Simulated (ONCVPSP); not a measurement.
# Pseudopotential generation for zinc: ONCV, PBE

Do these settings give a usable potential? It is generated, then checked for transferability, scattering, ghosts and hardness.

The numbers are computed with ONCVPSP 4.0.1.1 (patched build) (PBE, scalar-relativistic, spin-unpolarised reference atom).

## 1. The design

The settings as typed:

```json
{
  "element": "zinc (Zn, Z = 30)",
  "type": "optimised norm-conserving Vanderbilt (ONCV)",
  "frozen core": "[Ne]",
  "valence charge": "20",
  "reference configuration": "3s2 3p6 3d10 4s1.75 4p0.25",
  "partial waves": "3s+4s: rc 0.90 bohr, ncon 4, nbas 9, qcut 17.3 1/bohr, 2 projectors; 3p+4p: rc 1.15 bohr, ncon 4, nbas 7, qcut 9.2 1/bohr, 2 projectors; 3d: rc 1.40 bohr, ncon 4, nbas 8, qcut 10.2 1/bohr, 2 projectors, debl 0.7 Ha",
  "local potential": "polynomial inside 0.80 bohr (lpopt 5, dvloc0 3 Ha)",
  "core correction": "not asked for"
}
```

## 2. Generating the potential

Input file Zn.dat:

```
# ATOM AND REFERENCE CONFIGURATION
# atsym  z   nc   nv     iexc    psfile
  Zn 30.00    3    5        4      upf
#
#   n    l    f
    1    0    2.00
    2    0    2.00
    2    1    6.00
    3    0    2.00
    3    1    6.00
    3    2   10.00
    4    0    1.75
    4    1    0.25
#
# PSEUDOPOTENTIAL AND OPTIMIZATION
# lmax
    2
#
#   l,   rc,      ep,       ncon, nbas, qcut
    0    0.90    0.00    4    9   17.30
    1    1.15    0.00    4    7    9.20
    2    1.40    0.00    4    8   10.20
#
# LOCAL POTENTIAL
# lloc, lpopt,  rc(5),   dvloc0
    4    5    0.80    3.00
#
# VANDERBILT-KLEINMAN-BYLANDER PROJECTORs
# l, nproj, debl
    0    2    2.10
    1    2    0.40
    2    2    0.70
#
# MODEL CORE CHARGE
# icmod, fcfact, rcfact
    0    0.00    0.00
#
# LOG DERIVATIVE ANALYSIS
# epsh1, epsh2, depsh
   -6.00    5.00    0.04
#
# OUTPUT GRID
# rlmax, drl
    6.00    0.01
#
# TEST CONFIGURATIONS
# ncnf
    4
# nvcnf
#   n    l    f
    5
    3    0    2.00
    3    1    6.00
    3    2   10.00
    4    0    2.00
    4    1    0.00
#
    5
    3    0    2.00
    3    1    6.00
    3    2   10.00
    4    0    1.00
    4    1    0.00
#
    5
    3    0    2.00
    3    1    6.00
    3    2   10.00
    4    0    0.00
    4    1    0.00
#
    5
    3    0    1.00
    3    1    6.00
    3    2   10.00
    4    0    2.00
    4    1    0.00
#
```

The run is started by

```
$ oncvpsp.x < Zn.dat > Zn.out
```

Output in Zn.out (without the consistency checks and plot data):

```text
ONCVPSP  (Optimized Norm-Conservinng Vanderbilt PSeudopotential)
scalar-relativistic version 4.0.1.1, modified

#   n    l    f        energy (Ha)
    1    0    2.00    -3.5008725E+02
    2    0    2.00    -4.2589619E+01
    2    1    6.00    -3.6919135E+01
    3    0    2.00    -4.7719361E+00
    3    1    6.00    -3.0877898E+00
    3    2   10.00    -3.9504737E-01
    4    0    1.75    -2.3463848E-01
    4    1    0.25    -5.1883735E-02

Reference configufation results
  iterations    38
  all-electron total energy (Ha)   -1.79597361D+03

Begin loop to  construct optimized pseudo wave functions
and semi-local pseudopoentials for all angular momenta

Calculating optimized projector #   1

 for l=   0

    Fraction of norm inside rc  0.821750
    Optimizing pswf for qcut=  17.32 a_B^-1,  ecut= 149.91 Ha
    Residual kinetic energy error=  1.12D-08 Ha

    Energy error per electron        Cutoff
         Ha          eV             Ha
         0.01000     0.27211       69.94
         0.00100     0.02721       88.62
         0.00010     0.00272      104.54
         0.00001     0.00027      117.98

Calculating optimized projector #   2

 for l=   0

    Fraction of norm inside rc  0.025950
    Optimizing pswf for qcut=  17.32 a_B^-1,  ecut= 149.91 Ha
    Residual kinetic energy error=  8.99D-10 Ha

    Energy error per electron        Cutoff
         Ha          eV             Ha
         0.01000     0.27211       47.06
         0.00100     0.02721       70.64
         0.00010     0.00272       90.14
         0.00001     0.00027      106.79

Calculating optimized projector #   1

 for l=   1

    Fraction of norm inside rc  0.919555
    Optimizing pswf for qcut=   9.19 a_B^-1,  ecut=  42.23 Ha
    Residual kinetic energy error=  7.83D-04 Ha

    Energy error per electron        Cutoff
         Ha          eV             Ha
         0.01000     0.27211       33.82
         0.00100     0.02721       41.65
         0.00010     0.00272       98.65
         0.00001     0.00027      119.20

Calculating optimized projector #   2

 for l=   1

    Fraction of norm inside rc  0.011043
    Optimizing pswf for qcut=   9.19 a_B^-1,  ecut=  42.23 Ha
    Residual kinetic energy error=  3.78D-05 Ha

    Energy error per electron        Cutoff
         Ha          eV             Ha
         0.01000     0.27211       20.18
         0.00100     0.02721       30.76
         0.00010     0.00272       39.09
         0.00001     0.00027       49.33

   Wellstate for l =  2  n =  4
     eigenvalue =   0.3050
     asymptotic potential =   0.8050
     half-point radius =  6.2206

Calculating optimized projector #   1

 for l=   2

    Fraction of norm inside rc  0.851701
    Optimizing pswf for qcut=  10.20 a_B^-1,  ecut=  51.99 Ha
    Residual kinetic energy error=  1.04D-04 Ha

    Energy error per electron        Cutoff
         Ha          eV             Ha
         0.01000     0.27211       40.37
         0.00100     0.02721       46.22
         0.00010     0.00272       53.75
         0.00001     0.00027      122.16

Calculating optimized projector #   2

 for l=   2

    Fraction of norm inside rc  0.033298
    Optimizing pswf for qcut=  10.20 a_B^-1,  ecut=  51.99 Ha
    Residual kinetic energy error=  1.56D-05 Ha

    Energy error per electron        Cutoff
         Ha          eV             Ha
         0.01000     0.27211       31.70
         0.00100     0.02721       40.87
         0.00010     0.00272       47.24
         0.00001     0.00027       54.18

Construct Vanderbilt / Kleinmman-Bylander projectors

B matrix Hermiticity error, ll=   0
   1   2    5.9645E-04

  Orthonormal projector coefficients  3.8943E+01  3.4387E+00

B matrix Hermiticity error, ll=   1
   1   2    1.9803E-04

  Orthonormal projector coefficients  1.0921E+01 -7.0815E-01

B matrix Hermiticity error, ll=   2
   1   2    5.2117E-05

  Orthonormal projector coefficients -7.1920E+00 -3.4343E+00

Pseudoatom total energy -216.926063

Diagnostic tests using Vanderbilt-Kleinman-Bylander pseudopotentials
  1 or more projectors used as specified by nproj input data

   l    rcore       rmatch      e in        delta e   norm test  slope test

   0   0.9023388   0.9297357  -4.7719361   0.0003564   1.0001709   1.0002699
   0   0.9023388   0.9297357  -0.2346385   0.0000409   1.0006699   1.0001730

   1   1.1531527   1.1881649  -3.0877898  -0.0000003   1.0001899   1.0001982
   1   1.1531527   1.1881649  -0.0518837   0.0000036   1.0000816   1.0000763

   2   1.4048184   1.4474718  -0.3950474  -0.0000043   1.0001531   1.0001642
   2   1.4048184   1.4474718   0.3049526   0.0000002   1.0002581   1.0002581

 Testing for bound ghosts
   n   l    E NL Schr. Eq   E Basis Diag.   E Cutoff

   1   0       -4.771580       -4.771456    428.91
   2   0       -0.234598        0.340894    428.91

   2   1       -3.087790       -3.087767    168.23
   3   1       -0.051880        0.327602    168.23

   3   2       -0.395052       -0.393708    174.80

 Testing for highly-localized positive-energy ghosts
       l    <radius>/rc     E Basis Diag.   E Cutoff

Test configuration 0

   n   l     f        eae           eps        diff
   1   0  2.0000 -350.08725394
   2   0  2.0000  -42.58961874
   2   1  6.0000  -36.91913499
   3   0  2.0000   -4.77193605   -4.77157964    3.56D-04
   3   1  6.0000   -3.08778977   -3.08779003   -2.59D-07
   3   2 10.0000   -0.39504737   -0.39505169   -4.32D-06
   4   0  1.7500   -0.23463848   -0.23459761    4.09D-05
   4   1  0.2500   -0.05188374   -0.05188015    3.58D-06

    Total energies and differences
      AE_ref= -1.79597361D+03  AE_tst= -1.79597361D+03  dif=  0.00D+00
      PS_ref= -2.16926063D+02  PS_tst= -2.16926063D+02  dif= -7.11D-13
      PSP excitation error=  7.11D-13

Test configuration 1

   n   l     f        eae           eps        diff
   1   0  2.0000 -350.06445616
   2   0  2.0000  -42.56792348
   2   1  6.0000  -36.89736575
   3   0  2.0000   -4.74920109   -4.74885806    3.43D-04
   3   1  6.0000   -3.06498485   -3.06500475   -1.99D-05
   3   2 10.0000   -0.37265387   -0.37252839    1.25D-04
   4   0  2.0000   -0.21971926   -0.21970509    1.42D-05

    Total energies and differences
      AE_ref= -1.79597361D+03  AE_tst= -1.79601874D+03  dif= -4.51D-02
      PS_ref= -2.16926063D+02  PS_tst= -2.16971199D+02  dif= -4.51D-02
      PSP excitation error= -1.84D-06

Test configuration 2

   n   l     f        eae           eps        diff
   1   0  2.0000 -350.42135238
   2   0  2.0000  -42.91734076
   2   1  6.0000  -37.24740084
   3   0  2.0000   -5.10449800   -5.10417823    3.20D-04
   3   1  6.0000   -3.42081080   -3.42078843    2.24D-05
   3   2 10.0000   -0.72618666   -0.72685667   -6.70D-04
   4   0  1.0000   -0.51441851   -0.51417504    2.43D-04

    Total energies and differences
      AE_ref= -1.79597361D+03  AE_tst= -1.79565534D+03  dif=  3.18D-01
      PS_ref= -2.16926063D+02  PS_tst= -2.16607873D+02  dif=  3.18D-01
      PSP excitation error=  7.30D-05

Test configuration 3

psatom: WARNING lschvkbb convergence error n,l,iter=   3   1   4
ea(ii),et,emin,emax -5.659436E-02 -6.225379E-02 -6.225379E-02 -6.225379E-02
run_config: WARNING for fully non-local PS atom, stg. 1
 WARNING no output for configuration 4

Test configuration 4

   n   l     f        eae           eps        diff
   1   0  2.0000 -350.91114050
   2   0  2.0000  -43.29923897
   2   1  6.0000  -37.63825211
   3   0  1.0000   -5.42401564   -5.44508188   -2.11D-02
   3   1  6.0000   -3.73284231   -3.75120266   -1.84D-02
   3   2 10.0000   -1.00294370   -1.00226867    6.75D-04
   4   0  2.0000   -0.58735293   -0.58769624   -3.43D-04

    Total energies and differences
      AE_ref= -1.79597361D+03  AE_tst= -1.79094559D+03  dif=  5.03D+00
      PS_ref= -2.16926063D+02  PS_tst= -2.11886712D+02  dif=  5.04D+00
      PSP excitation error= -1.13D-02
```

Wall time 3.7 s (1 thread of Neoverse-V2, shared host).

Partial waves on a coarse radial grid (AE all-electron, PS pseudo):

| r (bohr) | 3d AE | 3d PS |
| --- | --- | --- |
| 0.070 | 0.0547 | 0.0049 |
| 0.140 | 0.2422 | 0.0373 |
| 0.210 | 0.4788 | 0.1169 |
| 0.280 | 0.6929 | 0.2509 |
| 0.350 | 0.8552 | 0.4305 |
| 0.420 | 0.9615 | 0.6351 |
| 0.490 | 1.0184 | 0.8360 |
| 0.560 | 1.0366 | 1.0056 |
| 0.630 | 1.0268 | 1.1223 |
| 0.700 | 0.9984 | 1.1766 |
| 0.770 | 0.9584 | 1.1705 |
| 0.840 | 0.9118 | 1.1154 |
| 0.910 | 0.8620 | 1.0289 |
| 0.980 | 0.8113 | 0.9292 |
| 1.050 | 0.7612 | 0.8319 |
| 1.120 | 0.7126 | 0.7472 |
| 1.190 | 0.6662 | 0.6788 |
| 1.260 | 0.6221 | 0.6249 |
| 1.330 | 0.5806 | 0.5807 |
| 1.400 | 0.5416 | 0.5415 |
| 1.470 | 0.5052 | 0.5051 |
| 1.540 | 0.4712 | 0.4711 |
| 1.610 | 0.4395 | 0.4394 |
| 1.680 | 0.4100 | 0.4099 |
| 1.750 | 0.3826 | 0.3825 |
| 1.820 | 0.3570 | 0.3570 |

## 3. Transferability, from the output's test configurations

1 test gave no usable energy difference (3s2 3p6 3d10 4s0 4p0).

Excitation and ionisation energies from 3s2 3p6 3d10 4s1.75 4p0.25, with the error of the potential.

```csv
valence configuration,charge,ΔE all-electron (eV),error AE − PS (meV)
3s2 3p6 3d10 4s2 4p0,0,-1.228,-0.1
3s2 3p6 3d10 4s1 4p0,+1,8.660,+2.0
3s1 3p6 3d10 4s2 4p0,+1,136.820,-307
```

## 4. Does it scatter like the atom?

Taken from the files of the generation run. The phase is arctan(r·R′/R) of the radial function R, unwrapped, with energies in Ha. A pole is an energy at which the radial function vanishes at the test radius. The pseudo phase is shifted by a multiple of π to meet the all-electron one at the reference energy. Levels narrower than the energy grid can be missing from the poles. The last column is the largest difference on the grid between −0.5 and +0.5 Ha.

```tsv
channel	radius (bohr)	reference (Ha)	poles AE	poles PS	window around the reference with phases within 0.05 rad (Ha)	largest difference near zero (rad)
s	0.91	-0.23	-1.70	-1.70	the whole range	0.000
p	1.17	-0.05	-2.19	-2.19	the whole range	0.000
d	1.42	-0.40	0.11	0.11	the whole range	0.000
```

Phases (rad) along the scan:

```
E (Ha)   s AE   s PS    p AE    p PS
 -5.96  2.278  2.278   1.066   1.066
 -5.40  2.067  2.067   0.954   0.954
 -4.84  1.922  1.922   0.738   0.738
 -4.28  1.819  1.819   0.222   0.222
 -3.72  1.742  1.742  -0.697  -0.697
 -3.16  1.682  1.682  -1.241  -1.241
 -2.60  1.633  1.633  -1.473  -1.473
 -2.04  1.593  1.593  -1.599  -1.599
 -1.48  1.557  1.557  -1.685  -1.685
 -0.92  1.526  1.526  -1.755  -1.755
 -0.36  1.497  1.497  -1.820  -1.820
  0.20  1.469  1.469  -1.888  -1.888
  0.76  1.442  1.442  -1.967  -1.967
  1.32  1.415  1.416  -2.066  -2.066
  1.88  1.388  1.388  -2.202  -2.202
  2.44  1.360  1.360  -2.402  -2.401
  3.00  1.329  1.329  -2.704  -2.701
  3.56  1.296  1.296  -3.120  -3.116
  4.12  1.258  1.258  -3.555  -3.550
  4.68  1.215  1.215  -3.886  -3.881
```

## 5. Convergence and ghost test

Read off the output, the cutoffs (Ha) at which the residual kinetic energy of the hardest occupied pseudo-wave falls to 1 and 0.1 mHa per electron: 89 Ha and 105 Ha.

The program's own ghost test: no bound ghost flagged; no localised positive-energy state flagged.

Cutoff (Ha) at which the first wave of each channel reaches a given error (Ha per electron):

```
  error      s      p      d
1.0e-02   69.9   33.8   40.4
3.2e-03   79.7   37.6   43.5
1.0e-03   88.6   41.6   46.2
3.2e-04   96.9   60.2   49.0
1.0e-04  104.5   98.7   53.8
3.2e-05  111.6  110.2   90.3
1.0e-05  118.0  119.2  122.2
```

## 6. Summary of results

| quantity | value |
| --- | --- |
| cutoffs for 1 and 0.1 mHa per electron, occupied waves | 89 Ha and 105 Ha |
| bound ghosts | none found |
| GHOST(+) flags | none at low energy |
| largest test error (AE − PS) | -307 meV, for 3s1 3p6 3d10 4s2 4p0 (1 test unsolved) |
| largest phase difference near zero energy, channels read | 0.000 rad |

The worst unpolarised test, 3s1 3p6 3d10 4s2 4p0, is off by 307 meV on 136.8 eV; by total energies transferability rates as fair for so large an energy. That test lies far up in energy; among those under 40 eV, nearer to bonding, the largest error is 2.0 meV. Of the tests 1 gave no usable energy difference, which is a warning in itself. It counts as very hard, with 89 Ha needed at the looser tolerance. At the looser tolerance the 3s wave is the slowest; 4s needs 71 Ha. It is free of bound ghosts as far as tested. Near zero energy the phases of the channels with partial waves agree within 0.001 rad.
